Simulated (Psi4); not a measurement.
**AlGeNH4O (SMILES [NH2][GeH]1[O][AlH]1) at B2PLYP/6-31G(d) (density fitting for correlation, spherical functions)**

Aim: the energy change on altering one bond length of AlGeNH4O at B2PLYP/6-31G* (density fitting for correlation, spherical functions), from 2 runs. 

The calculation is run with Psi4 1.11.

### Step 1. The molecule

The species is AlGeNH4O (8 atoms), meant as a singlet with charge 0. SMILES: `[NH2][GeH]1[O][AlH]1`. The shape is that of a PBE0-D4/def2-TZVP optimisation. This is one conformer, not always the lowest.

Bond lengths: N1–Ge2 1.822 Å, Ge2–O3 1.896 Å, Ge2–Al4 2.331 Å, O3–Al4 1.699 Å, N1–H5 1.009 Å, N1–H6 1.008 Å, Ge2–H7 1.543 Å, Al4–H8 1.577 Å. Some angles: N1–Ge2–O3 114.7°, N1–Ge2–Al4 126.9°, O3–Ge2–Al4 46.0°, Ge2–O3–Al4 80.7°, Ge2–Al4–O3 53.4°, N1–Ge2–H7 103.9°, O3–Ge2–H7 108.8°, Al4–Ge2–H7 128.4°, Ge2–N1–H5 116.8°, Ge2–N1–H6 117.5°.

### Step 2. The energy at B2PLYP/6-31G(d) (density fitting for correlation, spherical functions)

job.inp

```
memory 2.2 GB

molecule mol {
  0 1
  N     -1.89104893     2.51409164     0.97207512
  Ge     0.45183352     0.00018897     1.18466931
  O      2.22515251    -0.65384524    -1.85854564
  Al     0.81541682    -3.50903244    -1.45338836
  H     -1.25213253     4.30177255     1.15632342
  H     -3.17870831     2.40221985    -0.42726708
  H      2.33929197     0.96735080     3.18494441
  H      0.66461668    -6.13046052    -2.86406891
  units bohr
  symmetry c1
}

set puream true
set e_convergence 1e-09
set d_convergence 1e-08
set scf_type pk
set dft_radial_points 99
set dft_spherical_points 590
set num_frozen_docc 16

E, wfn = energy("b2plyp/6-31G*", return_wfn=True)
```

Started as:

```console
$ psi4 -i job.inp -o job.out -n 1
```

job.out:

```text
[...]
  Running in c1 symmetry.
[...]
  Nuclear repulsion =  340.293350484483199
[...]
  Multiplicity = 1
[...]
  Nalpha       = 32
  Nbeta        = 32
[...]
    Number of basis functions: 86
[...]
   @RKS iter   1: -2449.24556641831168   -2.65617e+00   3.03942e-02 DIIS/ADIIS
[...]
   @RKS iter  13: -2450.69379348349185   -1.36424e-12   3.45551e-09 DIIS
[...]
    Orbital Energies [Eh]
    ---------------------
    Doubly Occupied:
       1A   -401.458738     2A    -57.071286     3A    -50.791584
       4A    -45.135000     5A    -45.133863     6A    -45.133463
       7A    -19.694448     8A    -14.822030     9A     -6.640913
      10A     -4.731391    11A     -4.729011    12A     -4.728101
      13A     -4.466464    14A     -2.922158    15A     -2.918608
      16A     -2.917334    17A     -1.391725    18A     -1.389829
      19A     -1.386630    20A     -1.385060    21A     -1.383650
      22A     -1.043993    23A     -0.952380    24A     -0.592781
      25A     -0.551851    26A     -0.473948    27A     -0.443456
      28A     -0.413429    29A     -0.394703    30A     -0.351654
      31A     -0.315832    32A     -0.260177
[...]
  @RKS Final Energy: -2450.69379348349185
   => Energetics <=
    Nuclear Repulsion Energy =            340.2933504844831987
    One-Electron Energy =               -4091.1688448830350353
    Two-Electron Energy =                1354.8590578862626899
    DFT Exchange-Correlation Energy =     -54.6773569712025704
    Empirical Dispersion Energy =           0.0000000000000000
    VV10 Nonlocal Energy =                  0.0000000000000000
    Total Energy =                      -2450.6937934834918451
[...]
 Multipole Moments:
 ------------------------------------------------------------------------------------
     Multipole            Electronic (a.u.)      Nuclear  (a.u.)        Total (a.u.)
 ------------------------------------------------------------------------------------
 L = 1.  Multiply by 2.5417464519 to convert [e a0] to [Debye]
 Dipole X            :          1.2465299           -1.7206821           -0.4741522
 Dipole Y            :         -1.1148428            0.7239704           -0.3908724
 Dipole Z            :          3.7812271           -3.7933523           -0.0121252
 Magnitude           :                                                    0.6146125
[...]
```

It took 18 s on 1 thread of Intel Xeon Platinum 8259CL at 2.50GHz (Skylake/Cascade Lake), shared host; peak memory 1.2 GiB.

### Step 3. The distorted shape at the same level

run_ase.py

```python
import numpy as np
from ase.calculators.psi4 import Psi4
from ase import Atoms

a = Atoms(['N', 'Ge', 'O', 'Al', 'H', 'H', 'H', 'H'], positions=[
    [-1.169755, 0.857386, 0.465649],
    [0.070045, -0.472914, 0.578149],
    [1.008445, -0.819014, -1.032251],
    [0.262445, -2.329914, -0.817851],
    [-0.662600, 2.276400, 0.611900],
    [-1.851155, 0.798186, -0.274851],
    [1.068845, 0.038886, 1.636649],
    [0.182645, -3.717114, -1.564351],
])
calc = Psi4(atoms=a, method='b2plyp', basis='6-31G*', memory='2200MB', num_threads=1, charge=0, multiplicity=1, label='calc')
calc.psi4.set_options({'puream': True, 'e_convergence': 1e-09, 'd_convergence': 1e-08, 'scf_type': 'pk', 'dft_radial_points': 99, 'dft_spherical_points': 590, 'num_frozen_docc': 16})
a.calc = calc

print(f'energy: {a.get_potential_energy():.6f} eV')
```

Started as:

```console
$ python run_ase.py
```

calc.dat:

```text
[...]
  Running in c1 symmetry.
[...]
  Nuclear repulsion =  337.797256993077610
[...]
  Multiplicity = 1
[...]
  Nalpha       = 32
  Nbeta        = 32
[...]
    Number of basis functions: 86
[...]
   @RKS iter   1: -2449.08276380826919   -2.72972e+00   3.05830e-02 DIIS/ADIIS
[...]
   @RKS iter  13: -2450.60522263241000   -1.77351e-11   9.42519e-09 DIIS
[...]
    Orbital Energies [Eh]
    ---------------------
    Doubly Occupied:
       1A   -401.460011     2A    -57.074751     3A    -50.792843
       4A    -45.136242     5A    -45.135054     6A    -45.134785
       7A    -19.696942     8A    -14.856564     9A     -6.642167
      10A     -4.732610    11A     -4.730287    12A     -4.729302
      13A     -4.469888    14A     -2.925552    15A     -2.922076
      16A     -2.920726    17A     -1.393024    18A     -1.391234
      19A     -1.387709    20A     -1.386190    21A     -1.384907
      22A     -1.045996    23A     -0.913459    24A     -0.590554
      25A     -0.488941    26A     -0.466427    27A     -0.422375
      28A     -0.410808    29A     -0.395327    30A     -0.352558
      31A     -0.312491    32A     -0.260908
[...]
  @RKS Final Energy: -2450.60522263241000
   => Energetics <=
    Nuclear Repulsion Energy =            337.7972569930776103
    One-Electron Energy =               -4086.1727939760803565
    Two-Electron Energy =                1352.3783656872842585
    DFT Exchange-Correlation Energy =     -54.6080513366915667
    Empirical Dispersion Energy =           0.0000000000000000
    VV10 Nonlocal Energy =                  0.0000000000000000
    Total Energy =                      -2450.6052226324100047
[...]
 Multipole Moments:
 ------------------------------------------------------------------------------------
     Multipole            Electronic (a.u.)      Nuclear  (a.u.)        Total (a.u.)
 ------------------------------------------------------------------------------------
 L = 1.  Multiply by 2.5417464519 to convert [e a0] to [Debye]
 Dipole X            :          1.1324174           -1.5539278           -0.4215104
 Dipole Y            :         -1.6914560            1.1905470           -0.5009089
 Dipole Z            :          3.7116273           -3.7452648           -0.0336375
 Magnitude           :                                                    0.6555244
[...]
```

Standard output:

```text
energy: -66690.494092 eV
```

It took 18 s on 1 thread of Intel Xeon Platinum 8259CL at 2.50GHz (Skylake/Cascade Lake), shared host; peak memory 1.2 GiB.

### Step 4. Summary of results

Level: B2PLYP/6-31G* (density fitting for correlation, spherical functions), 16 core orbitals frozen.

| quantity | value |
| --- | --- |
| first shape: total energy | -2450.91212 Eh |
| first shape: HOMO energy (SCF part's orbitals) | -7.08 eV |
| first shape: LUMO energy (SCF part's orbitals) | -0.18 eV |
| first shape: HOMO–LUMO gap (SCF part's orbitals) | 6.90 eV |
| distorted shape: total energy | -2450.83047 Eh |
| distorted shape: HOMO energy (SCF part's orbitals) | -7.10 eV |
| distorted shape: LUMO energy (SCF part's orbitals) | -0.37 eV |
| distorted shape: HOMO–LUMO gap (SCF part's orbitals) | 6.73 eV |
| energy change with the N1–H5 bond stretched from 1.009 to 1.514 Å | 2.222 eV |

With the N1–H5 bond stretched from 1.009 to 1.514 Å the energy rises by 2.22 eV (51 kcal/mol). The first shape isn't relaxed at this level, so the change isn't measured from a minimum.
